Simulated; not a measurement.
# CrTeAu4: a trial structure relaxed, part 3 of 4

The task: take a trial cell of CrTeAu4 to zero force and stress.

DFT PBE, scalar-relativistic, plane waves, PAW. Earlier steps stand in the parts before.

## Step 5: Relaxing again on a mesh for the new cell

The input, input.yaml:

```yaml
crystal:
  lattice:
    - [4.0078052125, 0.0, 0.0]
    - [0.0, 4.0078052125, 0.0]
    - [0.0, 0.0, 8.2094603101]
  atoms:
    - { symbol: Cr, position: [0.5, 0.5, 0.0], spin: 3.88 }
    - { symbol: Te, position: [0.0, 0.0, 0.5] }
    - { symbol: Au, position: [0.5, 0.0, 0.2293416158] }
    - { symbol: Au, position: [0.5, 0.0, 0.7706583842] }
    - { symbol: Au, position: [0.0, 0.5, 0.7706583842] }
    - { symbol: Au, position: [0.0, 0.5, 0.2293416158] }
basis:
  ecutwfc: 420
kpoints:
  mp_grid: { grid: [10, 10, 6] }
hamiltonian:
  xc: pbe
scf:
  occupations: { method: gaussian, width: 0.1 }
output:
  forces: true
  stress: true
  eigenvalues: true
  populations: true
  write_density: true
  write_potential: true
  elf: true
  volumetric_format: npy
magnetization:
  spin_polarized: true
relax:
  adjacent_minimum: "off"
  f_tol: 0.01
  max_steps: 80
  cell: { stress_tol: 0.05 }
```

Run with:

```console
$ dft run input.yaml --threads 1 --pin off --max-ram 2560MiB --backend cpu --events-out ev --progress --plain --runs-dir out
```

What it wrote:

```text
Warning: RAYON_NUM_THREADS=1 ignored (pool sized by the plan → 1); use --threads N
Engine: dft, x86_64-unknown-linux-gnu
Pseudopotentials: kind: paw
Pseudopotential: Cr, paw, valence charge 14, recommended cutoff 420 eV (normal), Cr.paw
Pseudopotential: Te, paw, valence charge 16, recommended cutoff 420 eV (normal), Te.paw
Pseudopotential: Au, paw, valence charge 19, recommended cutoff 420 eV (normal), Au.paw
Functional definition: PBE
  parameter kappa = 0.804
  parameter beta = 0.06672455060314922
  exchange = pbe_x(kappa = kappa, mu = beta*pi^2/3)
  correlation = pbe_c(beta = beta)
Crystal: 6 atoms, lattice volume = 131.864 Å³
Basis set: ecut = 420 eV, 2595 PW (Γ), exchange–correlation on 54×54×120 points (8 copies of the dense FFT grid, shifted against one another)
Bands: 66, of which v1, the nominal top of the filled ones, is band 53 counted from 1 (52 counted from 0)
Symmetry: 16 space group operations
Space group: P4/mmm (ITA 123), of the structure as read, at distance tolerance 5.1e-5 Å
Magnetic group: BNS 123.339 (UNI 999), of the structure as read, at distance tolerance 5.1e-5 Å
k-points: 84 of 600
Non-local potential: Cr, projectors of the file, l = 0: 3, l = 1: 2, l = 2: 3, l = 3: 1
Non-local potential: Te, projectors of the file, l = 0: 2, l = 1: 2, l = 2: 2, l = 3: 2
Non-local potential: Au, projectors of the file, l = 0: 3, l = 1: 2, l = 2: 2, l = 3: 1
PAW form: soft (Blöchl's): semilocal exchange-correlation on the pseudo side does not see the compensation charge
PAW one-centre angular grid: Cr, 590 points (default); XC on 64 Gauss nodes
PAW one-centre angular grid: Te, 590 points (default); XC on 64 Gauss nodes
PAW one-centre angular grid: Au, 590 points (default); XC on 64 Gauss nodes
Initial density: superposition of atomic densities (chi_scale 0.1, normalization cell, long waves kept (reshape's long-wave potential 0.37 eV rms))
Starting moments: Σ|m| = 3.88 μB on 1 of 6 sites
Initial wavefunctions: pseudopotential atomic-orbital guess
Functional: x = pbe(κ = 0.804, μ = 0.2195149727645171), c = pbe(β = 0.06672455060314922)
SCF iter   1: F=—  HF=-62960.132498 eV  |F-HF|=—  |Δ(HF+E_count)|=         —  Δρ=6.56e-2 (↑6.56e-2 ↓5.77e-2)  dr2=5.13e1  dr2_m=3.36e-1  M=4.186 μB ∫|m|=4.363 μB  β_m=0.30  ethr=3.10e-3  ⟨swp⟩=5.7  Hψ=37777  notcnv=0  defer=69
Mixer restart at iter 1: flushing history
preconditioner: auto → Kerker (q_TF=auto, 2.631 Å⁻¹)  [metal: Δε(μ)=0.003 eV  Ē_g=7.760 eV  σ=0.100 eV  W_gap=0.02  n_scr=38 (ndim 8)  ℏωp=24.2 eV  f_vac=0.059  D(μ)=3.94/eV (n_scr^D=30)]
spin=Collinear: Kerker preconditioning applied to the charge; magnetization (m = ρ↑ − ρ↓) channel mixes plain (no charge-response kernel on spin).
SCF iter   2: F=—  HF=-62956.358695 eV  |F-HF|=—  |Δ(HF+E_count)|=    3.77e0  Δρ=3.12e-2 (↑2.97e-2 ↓3.12e-2)  dr2=2.08e1  dr2_m=6.98e-2  M=4.153 μB ∫|m|=4.379 μB  β_m=0.43  ethr=3.10e-3  ⟨swp⟩=2.8  Hψ=20438  notcnv=0  defer=984
SCF iter   3: F=—  HF=-62953.823774 eV  |F-HF|=—  |Δ(HF+E_count)|=    2.53e0  Δρ=1.04e-2 (↑1.04e-2 ↓1.04e-2)  dr2=4.36e0  dr2_m=1.07e-2  M=4.152 μB ∫|m|=4.428 μB  β_m=0.54  ethr=3.10e-3  ⟨swp⟩=2.5  Hψ=17815  notcnv=0  defer=951
SCF iter   4: F=—  HF=-62953.495356 eV  |F-HF|=—  |Δ(HF+E_count)|=   3.28e-1  Δρ=9.69e-3 (↑9.69e-3 ↓6.00e-3)  dr2=4.52e-1  dr2_m=8.95e-3  M=4.057 μB ∫|m|=4.360 μB  β_m=0.58  ethr=3.10e-3  ⟨swp⟩=2.2  Hψ=13531  notcnv=0  defer=903
SCF iter   5: F=—  HF=-62953.596395 eV  |F-HF|=—  |Δ(HF+E_count)|=   1.01e-1  Δρ=4.52e-3 (↑4.52e-3 ↓3.31e-3)  dr2=1.34e-1  dr2_m=1.57e-3  M=4.006 μB ∫|m|=4.319 μB  β_m=0.79  ethr=4.27e-4  ⟨swp⟩=2.0  Hψ=18231  notcnv=0  defer=906
SCF iter   6: F=—  HF=-62953.590674 eV  |F-HF|=—  |Δ(HF+E_count)|=         —  Δρ=5.60e-3 (↑5.60e-3 ↓1.46e-3)  dr2=8.75e-2  dr2_m=8.59e-3  M=4.032 μB ∫|m|=4.355 μB  β_m=0.79  ethr=1.27e-4  ⟨swp⟩=2.0  Hψ=21275  notcnv=0  defer=906
Mixer restart at iter 6: flushing history
SCF iter   7: F=—  HF=-62953.604652 eV  |F-HF|=—  |Δ(HF+E_count)|=   1.40e-2  Δρ=3.00e-3 (↑3.00e-3 ↓8.51e-4)  dr2=2.13e-2  dr2_m=2.99e-3  M=3.993 μB ∫|m|=4.315 μB  β_m=0.67  ethr=8.26e-5  ⟨swp⟩=2.0  Hψ=20275  notcnv=0  defer=900
SCF iter   8: F=—  HF=-62953.600742 eV  |F-HF|=—  |Δ(HF+E_count)|=   3.91e-3  Δρ=1.39e-3 (↑1.39e-3 ↓5.91e-4)  dr2=2.06e-2  dr2_m=3.93e-4  M=4.019 μB ∫|m|=4.345 μB  β_m=0.76  ethr=2.01e-5  ⟨swp⟩=2.0  Hψ=19886  notcnv=0  defer=899
SCF iter   9: F=—  HF=-62953.601551 eV  |F-HF|=—  |Δ(HF+E_count)|=   8.08e-4  Δρ=1.04e-3 (↑1.04e-3 ↓4.17e-4)  dr2=4.44e-3  dr2_m=2.81e-4  M=3.998 μB ∫|m|=4.325 μB  β_m=0.80  ethr=1.94e-5  ⟨swp⟩=1.9  Hψ=11962  notcnv=0  defer=899
SCF iter  10: F=—  HF=-62953.601875 eV  |F-HF|=—  |Δ(HF+E_count)|=   3.25e-4  Δρ=7.98e-4 (↑7.98e-4 ↓2.32e-4)  dr2=2.08e-3  dr2_m=1.45e-4  M=3.997 μB ∫|m|=4.324 μB  β_m=0.90  ethr=4.19e-6  ⟨swp⟩=1.6  Hψ=11557  notcnv=0  defer=900
SCF iter  11: F=—  HF=-62953.601867 eV  |F-HF|=—  |Δ(HF+E_count)|=   8.42e-6  Δρ=3.47e-4 (↑3.47e-4 ↓1.31e-4)  dr2=4.10e-4  dr2_m=3.51e-5  M=4.006 μB ∫|m|=4.334 μB  β_m=0.92  ethr=1.96e-6  ⟨swp⟩=2.0  Hψ=17141  notcnv=0  defer=898
SCF iter  12: F=—  HF=-62953.601982 eV  |F-HF|=—  |Δ(HF+E_count)|=   1.15e-4  Δρ=1.06e-4 (↑1.06e-4 ↓3.37e-5)  dr2=3.48e-5  dr2_m=2.85e-6  M=4.006 μB ∫|m|=4.334 μB  β_m=0.96  ethr=3.87e-7  ⟨swp⟩=2.0  Hψ=15042  notcnv=0  defer=896
SCF iter  13: F=—  HF=-62953.601987 eV  |F-HF|=—  |Δ(HF+E_count)|=   4.48e-6  Δρ=2.56e-5 (↑2.56e-5 ↓1.19e-5)  dr2=2.94e-6  dr2_m=1.38e-7  M=4.005 μB ∫|m|=4.333 μB  β_m=0.98  ethr=3.29e-8  ⟨swp⟩=2.0  Hψ=17105  notcnv=0  defer=896
SCF iter  14: F=—  HF=-62953.601988 eV  |F-HF|=—  |Δ(HF+E_count)|=   1.83e-6  Δρ=4.53e-6 (↑4.53e-6 ↓4.36e-6)  dr2=2.57e-7  dr2_m=9.14e-10  M=4.006 μB ∫|m|=4.333 μB  β_m=0.97  ethr=2.77e-9  ⟨swp⟩=2.0  Hψ=15788  notcnv=0  defer=896
SCF iter  15: F=—  HF=-62953.601989 eV  |F-HF|=—  |Δ(HF+E_count)|=   2.33e-7  Δρ=7.74e-6 (↑7.74e-6 ↓1.77e-6)  dr2=1.96e-7  dr2_m=1.41e-8  M=4.006 μB ∫|m|=4.333 μB  β_m=0.99  ethr=2.43e-10  ⟨swp⟩=2.0  Hψ=16639  notcnv=0  defer=896
SCF iter  16: F=—  HF=-62953.601989 eV  |F-HF|=—  |Δ(HF+E_count)|=   3.28e-8  Δρ=3.44e-6 (↑3.44e-6 ↓9.14e-7)  dr2=3.86e-8  dr2_m=3.00e-9  M=4.006 μB ∫|m|=4.333 μB  β_m=0.99  ethr=1.85e-10  ⟨swp⟩=2.0  Hψ=15228  notcnv=0  defer=896
SCF iter  17: F=-62953.601989 eV  HF=-62953.601989 eV  |F-HF|=3.38e-9  |Δ(HF+E_count)|=   3.80e-9  Δρ=9.85e-7 (↑9.85e-7 ↓4.15e-7)  dr2=4.39e-9  dr2_m=1.86e-10  M=4.006 μB ∫|m|=4.333 μB  ethr=3.64e-11  ⟨swp⟩=13.7  Hψ=75325  notcnv=0
SCF 1 converged in 17 iterations: F = -62953.601989 eV  dr2 = 4.39e-9
relax step   1: F+E_penalty+E_count = -62953.60198875 eV  Δ(F+E_penalty+E_count) = +0.000e0 eV  max|allowed force component| = 2.202e-3 eV/Å  Δτ_max = 0.0000 Å  P = +0.020 GPa  Ω = 131.864 Å³  (17 SCF iters, dr2 threshold 1.00e-7 eV, accepted)
[... 17 lines left out ...]
relax step   2: F+E_penalty+E_count = -62953.60220594 eV  Δ(F+E_penalty+E_count) = -2.172e-4 eV  max|allowed force component| = 1.544e-3 eV/Å  Δτ_max = 0.0006 Å  P = +0.009 GPa  Ω = 131.900 Å³  energy of the carried Pulay correction = -6.983e-6 eV  (8 SCF iters, dr2 threshold 4.79e-8 eV, accepted)
[... 14 lines left out ...]
relax step   3: F+E_penalty+E_count = -62953.60230601 eV  Δ(F+E_penalty+E_count) = -1.001e-4 eV  max|allowed force component| = 1.542e-3 eV/Å  Δτ_max = 0.0013 Å  P = +0.021 GPa  Ω = 131.909 Å³  energy of the carried Pulay correction = -5.881e-6 eV  (9 SCF iters, dr2 threshold 1.44e-8 eV, accepted)
[... 12 lines left out ...]
relax step   4: F+E_penalty+E_count = -62953.60231636 eV  Δ(F+E_penalty+E_count) = -1.035e-5 eV  max|allowed force component| = 1.543e-3 eV/Å  Δτ_max = 0.0000 Å  P = +0.020 GPa  Ω = 131.909 Å³  stress off target by 2.19e-2 GPa  SCF on the basis re-selected at this cell (its energy is not comparable with the rows above)  (6 SCF iters)
basis re-selected at this cell: Δ(F+E_penalty+E_count) = -1.035e-5 eV, ΔP = -0.000 GPa vs the last step (what re-selecting the basis moved, of the pressure what is left beyond the Pulay correction that the steps carried, after the strain that the cell walked since its last selection, with what the two solves' SCF thresholds leave and, on support functions, any second-order correction that the steps lacked; it is no measure of the basis error at this ecutwfc). This SCF's stress stands 2.19e-2 GPa from its target on what of the cell is left free (relax.cell.stress_tol is 5.00e-2 GPa) and its largest allowed force component is 1.54e-3 eV/Å (relax.f_tol is 1.00e-2 eV/Å): within both
SCF converged after 6 iterations
Magnetization: 4.0108 μB (55.0054 up, 50.9946 down)
Absolute magnetization: 4.3485 μB (∫|ρ↑−ρ↓|, with the PAW one-centre terms)
Spin contamination: 0.3198 ħ² per cell (⟨S²⟩ above its minimum at these occupations)
Per-site moments (μB) at R_I (Å): [(3.547052756930258, 1.1359006584911222), (-0.0721136002974529, 1.2355935178275033), (0.05462749124274473, 1.1359006584911222), (0.05462749124274506, 1.1359006584911227), (0.054627491242745366, 1.1359006584911227), (0.05462749124274497, 1.1359006584911222)]
Free energy (F): -62953.602316 eV
Harris-Foulkes:  -62953.602316 eV  (|F-HF|=2.18e-11)
Internal energy: -62953.583771 eV  (E = F + TS)
E sigma→0 (E₀):  -62953.593044 eV
Entropy (-TS):   -0.018545 eV (-3.091 meV/atom)
Fermi energy:    13.918430 eV
--- Per-component energies (eV) ---
  E_band       = -1717.431381
  E_kinetic    = 2938.140670
  E_local      = -12185.303496  (includes V_loc(G=0)·N_el)
  E_nonlocal   = 67.248746
  E_hartree    = 5456.133244
  E_xc         = -1172.939878
  E_vxc        = -1378.817580  (∫ρ·V_xc dr)
  E_paw        = -44687.277463  (= ΣΔE_a)
  E_vpaw       = -2070.972035  (= ΣTr[D̂ρ^β])
  E_aug_tail   = 0.005966  (compensation charges beyond the density's cutoff)
  E_ewald      = -13369.591561
  E_smearing   = -0.018545  (= −TS)
  E_closure    = 0.000000  (closes the sum)
  Σ components = -62953.602316   (vs F -62953.602316, Δ=0.00e0)
--- Forces (eV/Å), atoms counted from 1 ---
  atom   1  Cr     0.00000000     0.00000000     0.00000000
  atom   2  Te     0.00000000     0.00000000     0.00000000
  atom   3  Au     0.00000000    -0.00000000    -0.00154288
  atom   4  Au    -0.00000000     0.00000000     0.00154288
  atom   5  Au     0.00000000    -0.00000000     0.00154288
  atom   6  Au    -0.00000000     0.00000000    -0.00154288
  max |Σ_I F_I| component: 3.47e-18 eV/Å
--- Stress (GPa, compression-positive) ---
        0.021948       0.000000      -0.000000
        0.000000       0.021948       0.000000
       -0.000000       0.000000       0.017334
  P = ⅓ Tr σ = 0.0204 GPa (0.204 kbar)
--- Band table (eV; the first three rows and the last of 168) ---
  k-point 0 ↑: bands = ["-91.4685", "-91.4684", "-91.4575", "-91.4575", "-58.4708", "-42.9808", "-42.9808", "-42.9806", "-42.9806", "-42.8952", "-42.8940", "-42.8698", "-42.8682", "-42.8450", "-42.8450", "-42.8449", "-42.8449", "-29.8482", "-29.8482", "-29.8436", "-23.4296", "-23.3915", "-23.3915", "-23.2836", "-23.2785", "1.8108", "6.3479", "6.7930", "7.9034", "8.0151", "8.0862", "8.1964", "8.8588", "8.8588", "8.9687", "9.1104", "9.1104", "9.7248", "9.7802", "10.7093", "10.7093", "10.7427", "10.7427", "10.9033", "11.5547", "11.6050", "12.6185", "12.6204", "13.1613", "13.2219", "13.3931", "13.4898", "13.4898", "13.5123", "13.5123", "14.0015", "15.4876", "18.0657", "18.5831", "18.5831", "18.8926", "18.8926", "19.8229", "20.1923", "20.7272", "20.8096"]
[... 3 lines left out ...]
--- Relaxed structure (3 steps of the walk, 3 accepted, 1 SCFs on fresh bases) ---
  F+E_penalty+E_count = -62953.60231636 eV   max|allowed force component| = 1.543e-3 eV/Å   (the final SCF, on the basis selected at the relaxed cell)
  cell:  # Å, volume = 131.9094 Å³
    - [3.9995043117458233, -1.1373629628865756e-33, 5.042309135463819e-33]
    - [-1.1373629628865756e-33, 3.9995043117458233, 8.340661727834889e-34]
    - [1.02508472020154e-32, 1.7084745336692334e-33, 8.246381608193712]
  atoms:
    - { symbol: Cr, position: [0.49999999999999994, 0.49999999999999994, -2.2011235240226924e-21] }
    - { symbol: Te, position: [5.394885756957155e-35, 3.079663314259466e-36, 0.4999999999999999] }
    - { symbol: Au, position: [0.49999999999999994, 1.7598076081445399e-38, 0.2295679777641842] }
    - { symbol: Au, position: [0.49999999999999994, 1.759807608146678e-38, 0.7704320222358156] }
    - { symbol: Au, position: [4.739973355584783e-34, 0.49999999999999994, 0.7704320222358156] }
    - { symbol: Au, position: [-2.8135901806163597e-34, 0.49999999999999994, 0.2295679777641842] }
--- Löwdin populations: 6 sites ---
  site symbol       q [e]    m [muB]
     0     Cr     13.8243     3.9972
     1     Te     16.2167    -0.1187
     2     Au     18.8053     0.0286
     3     Au     18.8053     0.0286
     4     Au     18.8053     0.0286
     5     Au     18.8053     0.0286
  spilling = 0.006961 (of n_electrons = 106.000000)
```

Run time: 2.4 min. Hardware: 1 thread of AMD EPYC 9R45 (Zen 5), shared host; peak memory 1.2 GiB.

Step by step:

```csv
step,E - E(step 1) (eV/cell),largest force component (eV/Å),pressure (GPa),volume (Å³)
1,0.0000,0.0022,0.02,131.86
2,-0.0002,0.0015,0.01,131.90
3,-0.0003,0.0015,0.02,131.91
4,-0.0003,0.0015,0.02,131.91
```

Step 1 is the start. Step 4 repeats the geometry before it on a plane-wave basis chosen anew for that cell, so its energy need not be comparable with the rows above.

|  | before | after | change |
| --- | --- | --- | --- |
| a (Å) | 4.008 | 4.000 | -0.2 % |
| b (Å) | 4.008 | 4.000 | -0.2 % |
| c (Å) | 8.209 | 8.246 | +0.4 % |
| volume (Å³/atom) | 21.98 | 21.98 | 0.0 % |
| shortest distance (Å) | 2.750 | 2.754 | +0.1 % |
| space group (0.01 Å) | P4/mmm | P4/mmm | same |

The run keeps the 16 symmetry operations of the start, so it could not have lowered the symmetry.

Per atom:

```csv
atom,moment in the atom's sphere (μB),Löwdin electrons
Cr1,3.55,13.82
Te2,-0.07,16.22
Au3,0.05,18.81
Au4,0.05,18.81
Au5,0.05,18.81
Au6,0.05,18.81
```

The Löwdin counts miss 0.74 of the 106 electrons, which the atomic orbitals do not span, so they are no charges.

Density in a lattice plane of the grid's cell (edges 4.00 and 8.25 Å, at 0.000 of the third edge), which holds Te and Au.

Ten even steps from '0' (0.02 e/Å³) to '9' (17.55 e/Å³):
```
000000000000
000000000000
000001210000
000025752000
000025752000
000002320000
000000000000
000000000000
530000000003
961000000016
530000000003
000000000000
000000000000
000002320000
000025752000
000025752000
000001210000
000000000000
000000000000
000000000000
```
Columns run along the first of these edges and rows up along the second, over one cell in 12 and 20 even steps from the bottom left corner. Atoms in the plane (fractional): Te at (0.00, 0.50), Au at (0.50, 0.23), Au at (0.50, 0.77).

ELF in the same plane.

Ten even steps from ' ' (0.02) to '@' (0.73):
```
      ..::------::..    
    ..----======----..  
  ..::--++**##**++--::..
  ..::==**%%@@%%**==::..
....::==##%%@@%%##==::..
::::::--++######++--::::
======----======----====
++++****--::::::--****++
  ::++##**::..::**##++::
++  ==####--..--####==  
  ::++##**::..::**##++::
++++****--::::::--****++
======----======----====
::::::--++######++--::::
....::==##%%@@%%##==::..
  ..::==**%%@@%%**==::..
  ..::--++**##**++--::..
    ..----======----..  
      ..::------::..    
        ....::....      
```
Columns run along the first of these edges and rows up along the second, over one cell in 12 and 20 even steps from the bottom left corner. Atoms in the plane (fractional): Te at (0.00, 0.50), Au at (0.50, 0.23), Au at (0.50, 0.77).

Both are smooth fields of the valence electrons: close to the nuclei they are not physical.

Spin density (up less down) in a lattice plane of the grid's cell (edges 4.00 and 8.25 Å, at 0.000 of the third edge), which holds Te and Au.

Ten even steps from '0' (-0.02 e/Å³) to '9' (0.05 e/Å³):
```
222222222222
222221112222
222223532222
222346964322
222354445322
222334443322
332233333223
332222322223
221012221012
220012221002
221012221012
332222322223
332233333223
222334443322
222354445322
222346964322
222223532222
222221112222
222222222222
222233333222
```
Columns run along the first of these edges and rows up along the second, over one cell in 12 and 20 even steps from the bottom left corner. Atoms in the plane (fractional): Te at (0.00, 0.50), Au at (0.50, 0.23), Au at (0.50, 0.77).

Maxima of ELF outside the ion cores: 0.63 beside Te, off the lines to its neighbours, 1.3 Å from Te.

[end of part 3 of 4]
